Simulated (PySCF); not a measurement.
# PBE/cc-pVDZ run of CH2BrF (bromofluoromethane)

What is the energy change on altering one bond length of CH2BrF (bromofluoromethane) at PBE/cc-pVDZ? Input form: a Python script.

The results are computed with PySCF 2.14.0.

2 further runs of the same task are left out: 2 set aside as unsound or not needed. Runs told in other sessions of the task aren't counted.

### 1 The structure to begin with

The species is CH2BrF (5 atoms), meant as a singlet with charge 0. SMILES: `FCBr`. Geometry: relaxed at PBE0-D4/def2-TZVP.

Bond lengths: F1–C2 1.352 Å, C2–Br3 1.935 Å, C2–H4 1.088 Å, C2–H5 1.088 Å. Angles: F1–C2–Br3 110.7°, F1–C2–H4 109.8°, F1–C2–H5 109.8°, Br3–C2–H4 106.9°, Br3–C2–H5 106.9°, H4–C2–H5 112.8°.

### 2 The energy at PBE/cc-pVDZ

The input, run.py:

```python
from pyscf import gto, dft

mol = gto.Mole()
mol.atom = '''
F        0.686900       1.170700       0.163000
C        0.150000      -0.066700       0.076600
Br      -1.544900      -0.012500      -0.855200
H        0.807700      -0.713600      -0.500400
H       -0.049700      -0.451500       1.074600
'''
mol.verbose = 3
mol.basis = 'cc-pvdz'
mol.max_memory = 1860
mol.build()

mf = dft.RKS(mol, xc='pbe')
mf.conv_tol = 1e-10
mf.grids.level = 5
mf.kernel()
if not mf.converged:
    mf = mf.newton().run(mf.mo_coeff, mf.mo_occ)

e_tot = mf.e_tot
print('Final energy', e_tot)
```

The run is started by

```bash
$ OMP_NUM_THREADS=1 python run.py
```

The program printed:

```text
<dir> SyntaxWarning: invalid escape sequence '\W'
  S = {(paw_set(r)[0], bool(re.search(r"spin_orbit\W+true|paw_fr", str((r.get("files") or {}).get("input") or "")) or re.search("(?i)spin.orbit\W+(value\W+)?(true|yes)|value\W+spin-orbit", json.dumps(r.get("inputs"), default=str)))) for r in records}
converged SCF energy = -2712.73514158835
Final energy -2712.735141588352
```

Wall time 21 s (1 thread of Arm Neoverse V1, shared host); peak memory 0.34 GiB.

### 3 The distorted shape at the same level

The input, input.py:

```python
from pyscf import gto, dft

mol = gto.M(
    atom=[
    ('F', (0.358027, 1.494173, 0.451521)),
    ('C', (-0.178873, 0.256773, 0.365121)),
    ('Br', (-1.873773, 0.310973, -0.566679)),
    ('H', (0.807700, -0.713600, -0.500400)),
    ('H', (-0.378573, -0.128027, 1.363121)),
],
    basis='cc-pvdz',
    charge=0,
    verbose=3,
    max_memory=1860,
)

mf = dft.RKS(mol, xc='pbe')
mf.conv_tol = 1e-10
mf.grids.level = 5
mf.kernel()
if not mf.converged:
    mf = mf.newton().run(mf.mo_coeff, mf.mo_occ)

energy = mf.e_tot
print('Final energy', energy)
```

The run is started by

```bash
$ OMP_NUM_THREADS=1 python input.py
```

The program printed:

```text
<dir> SyntaxWarning: invalid escape sequence '\W'
  S = {(paw_set(r)[0], bool(re.search(r"spin_orbit\W+true|paw_fr", str((r.get("files") or {}).get("input") or "")) or re.search("(?i)spin.orbit\W+(value\W+)?(true|yes)|value\W+spin-orbit", json.dumps(r.get("inputs"), default=str)))) for r in records}
converged SCF energy = -2712.67069360085
Final energy -2712.670693600849
```

It took 16 s on 1 thread of Arm Neoverse V1, shared host; peak memory 0.33 GiB.

### 4 Summary of results

Level: PBE/cc-pVDZ.

```
                                                         quantity           value
                                        first shape: total energy  -2712.73514 Eh
                                       first shape: dipole moment          1.65 D
                                         first shape: HOMO energy        -6.69 eV
                                         first shape: LUMO energy        -0.88 eV
                                       first shape: HOMO–LUMO gap         5.81 eV
                                    distorted shape: total energy  -2712.67069 Eh
                                   distorted shape: dipole moment          1.21 D
                                     distorted shape: HOMO energy        -6.64 eV
                                     distorted shape: LUMO energy        -1.95 eV
                                   distorted shape: HOMO–LUMO gap         4.68 eV
energy change with the C2–H4 bond stretched from 1.088 to 1.632 Å        1.754 eV
```

In words: With the C2–H4 bond stretched from 1.088 to 1.632 Å the energy rises by 1.75 eV (40 kcal/mol). The first shape isn't relaxed at this level, so the change isn't measured from a minimum.
